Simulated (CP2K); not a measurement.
# BSbH3Cl (SMILES Cl[BH][SbH2]): GFN1-xTB

What is the vertical ionisation energy of BSbH3Cl at GFN1-xTB? 

The calculation is run with CP2K 2026.2.

1 further run of the same task is left out (set aside as unsound or not needed).

### Step 1. The structure to begin with

BSbH3Cl has 6 atoms, charge 0, and is taken as a singlet. As SMILES, `Cl[BH][SbH2]`. Geometry: a GFN2-xTB relaxation, a rough one for these elements and not checked as a minimum. This is one conformer, not always the lowest.

Bond lengths: Cl1–B2 1.665 Å, B2–Sb3 2.251 Å, B2–H4 1.169 Å, Sb3–H5 1.685 Å, Sb3–H6 1.685 Å. Angles: Cl1–B2–Sb3 118.6°, Cl1–B2–H4 119.3°, Sb3–B2–H4 122.1°, B2–Sb3–H5 91.9°, B2–Sb3–H6 92.0°, H5–Sb3–H6 88.2°.

### Step 2. A single-point energy at GFN1-xTB

Input file calc.inp:

```
&GLOBAL
 PROJECT_NAME calc
 RUN_TYPE ENERGY
 PRINT_LEVEL MEDIUM
&END
&FORCE_EVAL
 METHOD QUICKSTEP
 &DFT
  &QS
   METHOD XTB
   EPS_DEFAULT 1.0E-10
   &XTB
    GFN_TYPE TBLITE
    &TBLITE
     METHOD GFN1
    &END
    CHECK_ATOMIC_CHARGES F
   &END
  &END
  ! no periodic images
  &POISSON
   PERIODIC NONE
   POISSON_SOLVER ANALYTIC
  &END
  ! self-consistent field
  &SCF
   SCF_GUESS ATOMIC
   EPS_SCF 1.0E-07
   MAX_SCF 150
   ADDED_MOS 8
   &DIAGONALIZATION
    ALGORITHM STANDARD
   &END
   &MIXING
    METHOD DIRECT_P_MIXING
    ALPHA 0.4
   &END
  &END
  &PRINT
   &MOMENTS
    PERIODIC F
    REFERENCE COM
    MAX_MOMENT 1
   &END
   &MO ON
    ENERGIES T
    OCCUPATION_NUMBERS T
    NDIGITS 6
    &EACH
     QS_SCF 0
    &END
    ADD_LAST NUMERIC
   &END
   &HIRSHFELD OFF
   &END
  &END
 &END
 ! structure
 &SUBSYS
  &CELL
   ABC 12.6 13.6 12.3
   PERIODIC NONE
  &END
  &COORD
   SCALED T
   Cl   0.39542540   0.43481691   0.48685813
   B    0.52647937   0.44024338   0.50324268
   Sb   0.60457460   0.58891397   0.51220366
   H    0.57498889   0.36720147   0.50991260
   H    0.53374206   0.63058824   0.40552154
   H    0.50873810   0.63279853   0.59447846
  &END
 &END
&END
```

Run with:

```sh
$ OMP_NUM_THREADS=1 cp2k.psmp calc.inp > calc.out
```

The log of the run:

```text
CP2K| version string:                                       CP2K version 2026.2
[...]
 GLOBAL| Method name                                                        CP2K
[...]
 GLOBAL| Run type                                                         ENERGY
[...]
                             - Atoms:                                          6
[...]
                             - Spherical basis functions:                     28
[...]
 Number of electrons:                                                         18
[...]
  *** SCF run converged in    11 steps ***
[...]
  Fermi energy:                                                -0.31647108453162
[...]
 TB_DIPOLE| Moment [Debye]          1.41035581       0.08206531       0.18382252
 TB_DIPOLE| Derivative [a.u.]       0.00000000       0.00000000       0.00000000
[...]
 ENERGY| Total FORCE_EVAL ( QS ) energy [hartree]             -9.785663948874314
[...]
```

Wall time 0.95 s (1 thread of Intel Xeon 6975P-C (Granite Rapids), shared host); peak memory 0.19 GiB.

### Step 3. The doublet cation

Input file qs.inp:

```
&GLOBAL
    PROJECT_NAME qs
    RUN_TYPE ENERGY
    PRINT_LEVEL MEDIUM
&END GLOBAL

&FORCE_EVAL
    METHOD QS
    &DFT
        CHARGE 1
        MULTIPLICITY 2
        UKS T
        ! Quickstep
        &QS
            METHOD XTB
            EPS_DEFAULT 1.0E-10
            &XTB
                GFN_TYPE TBLITE
                &TBLITE
                    METHOD GFN1
                &END TBLITE
                CHECK_ATOMIC_CHARGES F
            &END XTB
        &END QS
        &POISSON
            PERIODIC NONE
            POISSON_SOLVER ANALYTIC
        &END POISSON
        &SCF
            SCF_GUESS ATOMIC
            EPS_SCF 1.0E-07
            MAX_SCF 150
            ADDED_MOS 2
            &DIAGONALIZATION
                ALGORITHM STANDARD
            &END DIAGONALIZATION
            &MIXING
                METHOD DIRECT_P_MIXING
                ALPHA 0.4
            &END MIXING
        &END SCF
        ! extra output
        &PRINT
            &MOMENTS
                PERIODIC F
                REFERENCE COM
                MAX_MOMENT 1
            &END MOMENTS
            &MO ON
                ENERGIES T
                OCCUPATION_NUMBERS T
                NDIGITS 6
                &EACH
                    QS_SCF 0
                &END EACH
                ADD_LAST NUMERIC
            &END MO
            &HIRSHFELD OFF
            &END HIRSHFELD
        &END PRINT
    &END DFT
    &SUBSYS
        ! box in angstrom
        &CELL
            ABC 12.6 13.6 12.3
            PERIODIC NONE
        &END CELL
        &COORD
            SCALED T
            Cl   0.39542540   0.43481691   0.48685813
            B    0.52647937   0.44024338   0.50324268
            Sb   0.60457460   0.58891397   0.51220366
            H    0.57498889   0.36720147   0.50991260
            H    0.53374206   0.63058824   0.40552154
            H    0.50873810   0.63279853   0.59447846
        &END COORD
    &END SUBSYS
&END FORCE_EVAL
```

Run with:

```sh
$ OMP_NUM_THREADS=1 cp2k.psmp qs.inp > qs.out
```

The log of the run:

```text
CP2K| version string:                                       CP2K version 2026.2
[...]
 GLOBAL| Method name                                                        CP2K
[...]
 GLOBAL| Run type                                                         ENERGY
[...]
                             - Atoms:                                          6
[...]
                             - Spherical basis functions:                     28
[...]
 Number of electrons:                                                          9
[...]
  *** SCF run converged in    16 steps ***
[...]
  Fermi energy:                                                -0.61900482243596
[...]
 TB_DIPOLE| Moment [Debye]         -1.80988064      -2.99402858      -0.21149154
 TB_DIPOLE| Derivative [a.u.]       0.00000000       0.00000000       0.00000000
[...]
 ENERGY| Total FORCE_EVAL ( QS ) energy [hartree]             -9.285777397337601
[...]
```

Wall time 0.93 s (1 thread of Intel Xeon 6975P-C (Granite Rapids), shared host); peak memory 0.19 GiB.

### Step 4. What came out

Level: GFN1-xTB.

```
                                                  quantity        value
                             singlet BSbH3Cl: total energy  -9.78566 Eh
singlet BSbH3Cl: dipole moment (from atomic charges alone)       1.42 D
                              singlet BSbH3Cl: HOMO energy    -10.50 eV
                              singlet BSbH3Cl: LUMO energy     -7.72 eV
                            singlet BSbH3Cl: HOMO–LUMO gap      2.78 eV
                              doublet cation: total energy  -9.28578 Eh
        doublet cation: HOMO energy (highest over α and β)    -16.97 eV
         doublet cation: LUMO energy (lowest over α and β)    -16.71 eV
        vertical ionisation energy (to the doublet cation)    13.603 eV
```

What this shows: Removing an electron at fixed nuclei costs 13.60 eV (1312 kJ/mol). No empirical shift is applied, and without it xTB methods put this difference several eV too high. The dipole (singlet BSbH3Cl) comes from point charges on the atoms alone, without atomic dipoles, so it is partial.
